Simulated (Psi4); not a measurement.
# B3LYP/cc-pVDZ run of GeHCl3 (SMILES [Cl][GeH]([Cl])[Cl])

What is the vertical ionisation energy of GeHCl3 at B3LYP/cc-pVDZ? 

The results are computed with Psi4 1.11.

4 further runs of the same task are left out: 4 set aside as unsound or not needed. Runs told in other sessions of the task aren't counted.

### 1 The structure to begin with

GeHCl3: 5 atoms, total charge 0, spin state singlet. As SMILES, `[Cl][GeH]([Cl])[Cl]`. The shape is that of a PBE0-D4/def2-TZVP optimisation.

Bond lengths: Cl1–Ge2 2.126 Å, Ge2–Cl3 2.126 Å, Ge2–Cl4 2.126 Å, Ge2–H5 1.525 Å. Angles: Cl1–Ge2–Cl3 108.5°, Cl1–Ge2–Cl4 108.5°, Cl3–Ge2–Cl4 108.5°, Cl1–Ge2–H5 110.4°, Cl3–Ge2–H5 110.5°, Cl4–Ge2–H5 110.5°.

### 2 The energy at B3LYP/cc-pVDZ

calc.dat

```
memory 1.6 GB

molecule {
  0 1
  Cl    -1.177700    -0.012800     1.700700
  Ge     0.102400     0.090600     0.006200
  Cl     1.117900    -1.767600    -0.185300
  Cl    -1.095100     0.385600    -1.725800
  H      1.102600     1.230700     0.163000
  symmetry c1
}

set {
  basis                cc-pVDZ
  reference            rks
  puream               true
  scf_type             pk
  dft_radial_points    50
  dft_spherical_points 194
}

result, w = energy("b3lyp", return_wfn=True)
```

Started as:

```console
psi4 -n 1 calc.dat calc.out
```

calc.out:

```text
[...]
  Running in c1 symmetry.
[...]
  Nuclear repulsion =  559.185580250140447
[...]
  Multiplicity = 1
[...]
  Nalpha       = 42
  Nbeta        = 42
[...]
    Number of basis functions: 86
[...]
   @RKS iter   1: -3457.80121609153639   -2.78989e+00   1.28880e-02 ADIIS/DIIS
[...]
   @RKS iter   8: -3458.39303701947165   -6.77028e-09   3.30248e-07 DIIS
[...]
    Orbital Energies [Eh]
    ---------------------
    Doubly Occupied:
       1A   -398.874852     2A   -101.556188     3A   -101.556187
       4A   -101.556179     5A    -49.915812     6A    -44.438247
       7A    -44.438247     8A    -44.437173     9A     -9.476064
      10A     -9.476009    11A     -9.476002    12A     -7.236819
      13A     -7.236774    14A     -7.236772    15A     -7.229509
      16A     -7.229497    17A     -7.229494    18A     -7.229432
      19A     -7.229426    20A     -7.229419    21A     -6.335266
      22A     -4.507238    23A     -4.507213    24A     -4.503182
      25A     -1.326872    26A     -1.326859    27A     -1.322558
      28A     -1.321633    29A     -1.321623    30A     -0.869061
      31A     -0.831993    32A     -0.831990    33A     -0.574923
      34A     -0.430905    35A     -0.425132    36A     -0.425128
[...]
  @RKS Final Energy: -3458.39303701947165
   => Energetics <=
    Nuclear Repulsion Energy =            559.1855802501404469
    One-Electron Energy =               -5915.2998046288694241
    Two-Electron Energy =                2029.9679028107830163
    DFT Exchange-Correlation Energy =    -132.2467154515256880
    Empirical Dispersion Energy =           0.0000000000000000
    VV10 Nonlocal Energy =                  0.0000000000000000
    Total Energy =                      -3458.3930370194716488
[...]
 Multipole Moments:
 ------------------------------------------------------------------------------------
     Multipole            Electronic (a.u.)      Nuclear  (a.u.)        Total (a.u.)
 ------------------------------------------------------------------------------------
 L = 1.  Multiply by 2.5417464519 to convert [e a0] to [Debye]
 Dipole X            :          1.2338734           -0.8405712            0.3933022
 Dipole Y            :          1.4064461           -0.9581349            0.4483112
 Dipole Z            :          0.1930756           -0.1315090            0.0615666
 Magnitude           :                                                    0.5995498
[...]
```

Wall time 51 s (1 thread of Intel Xeon at 2.60GHz (Ice Lake), shared host); peak memory 0.63 GiB.

### 3 The doublet cation

cl3geh.in

```
memory 1.6 GB

molecule {
  1 2
  Cl    -1.177700    -0.012800     1.700700
  Ge     0.102400     0.090600     0.006200
  Cl     1.117900    -1.767600    -0.185300
  Cl    -1.095100     0.385600    -1.725800
  H      1.102600     1.230700     0.163000
  symmetry c1
}

set {
  basis cc-pVDZ
  reference uks
  puream true
  scf_type pk
  dft_radial_points 50
  dft_spherical_points 194
  maxiter 100
}

E, wfn = energy("b3lyp", return_wfn=True)
```

Started as:

```console
psi4 -i cl3geh.in -o cl3geh.out -n 1
```

cl3geh.out:

```text
[...]
  Running in c1 symmetry.
[...]
  Nuclear repulsion =  559.185580250140447
[...]
  Multiplicity = 2
[...]
  Nalpha       = 42
  Nbeta        = 41
[...]
    Number of basis functions: 86
[...]
   @UKS iter   1: -3457.40960074755913   -2.39827e+00   1.28317e-02 DIIS/ADIIS
[...]
   @UKS iter  10: -3457.97936364796169   -3.40755e-07   5.64812e-07 DIIS
[...]
   @S^2 Observed:                7.541556105E-01
[...]
    Orbital Energies [Eh]
    ---------------------
    Alpha Occupied:
       1A   -399.085202     2A   -101.804165     3A   -101.804156
       4A   -101.804141     5A    -50.126692     6A    -44.649126
       7A    -44.649126     8A    -44.647775     9A     -9.722293
      10A     -9.722238    11A     -9.722230    12A     -7.482281
      13A     -7.482275    14A     -7.482249    15A     -7.480970
      16A     -7.480952    17A     -7.480936    18A     -7.473248
      19A     -7.473238    20A     -7.473212    21A     -6.546847
      22A     -4.719168    23A     -4.719143    24A     -4.713848
      25A     -1.539256    26A     -1.539243    27A     -1.533468
      28A     -1.533042    29A     -1.533032    30A     -1.105587
      31A     -1.071236    32A     -1.071228    33A     -0.791226
      34A     -0.651650    35A     -0.651649    36A     -0.639782
[...]
  @UKS Final Energy: -3457.97936364796169
   => Energetics <=
    Nuclear Repulsion Energy =            559.1855802501404469
    One-Electron Energy =               -5896.1715273431827882
    Two-Electron Energy =                2010.9591040154075472
    DFT Exchange-Correlation Energy =    -131.9525205703272377
    Empirical Dispersion Energy =           0.0000000000000000
    VV10 Nonlocal Energy =                  0.0000000000000000
    Total Energy =                      -3457.9793636479621455
  UHF NO Occupations:
  HONO-2 :   40  A 1.9991677
  HONO-1 :   41  A 1.9991675
[...]
 Multipole Moments:
 ------------------------------------------------------------------------------------
     Multipole            Electronic (a.u.)      Nuclear  (a.u.)        Total (a.u.)
 ------------------------------------------------------------------------------------
 L = 1.  Multiply by 2.5417464519 to convert [e a0] to [Debye]
 Dipole X            :          1.0501581           -0.8405712            0.2095869
 Dipole Y            :          1.1966981           -0.9581349            0.2385631
 Dipole Z            :          0.1642027           -0.1315090            0.0326937
 Magnitude           :                                                    0.3192302
[...]
```

It took 57 s on 1 thread of Intel Xeon at 2.60GHz (Ice Lake), shared host; peak memory 0.63 GiB.

### 4 Summary of results

At B3LYP/cc-pVDZ:

```
                                          quantity           value
                      singlet GeHCl3: total energy  -3458.39304 Eh
                     singlet GeHCl3: dipole moment          1.52 D
                       singlet GeHCl3: HOMO energy        -8.96 eV
                       singlet GeHCl3: LUMO energy        -1.63 eV
                     singlet GeHCl3: HOMO–LUMO gap         7.33 eV
                      doublet cation: total energy  -3457.97936 Eh
doublet cation: HOMO energy (highest over α and β)       -14.95 eV
 doublet cation: LUMO energy (lowest over α and β)       -13.55 eV
                              doublet cation: ⟨S²⟩           0.754
vertical ionisation energy (to the doublet cation)       11.257 eV
```

**Reading.** Removing an electron at fixed nuclei costs 11.26 eV (260 kcal/mol). −ε(HOMO) before ionisation, 8.96 eV, is 2.30 eV below this ionisation energy.
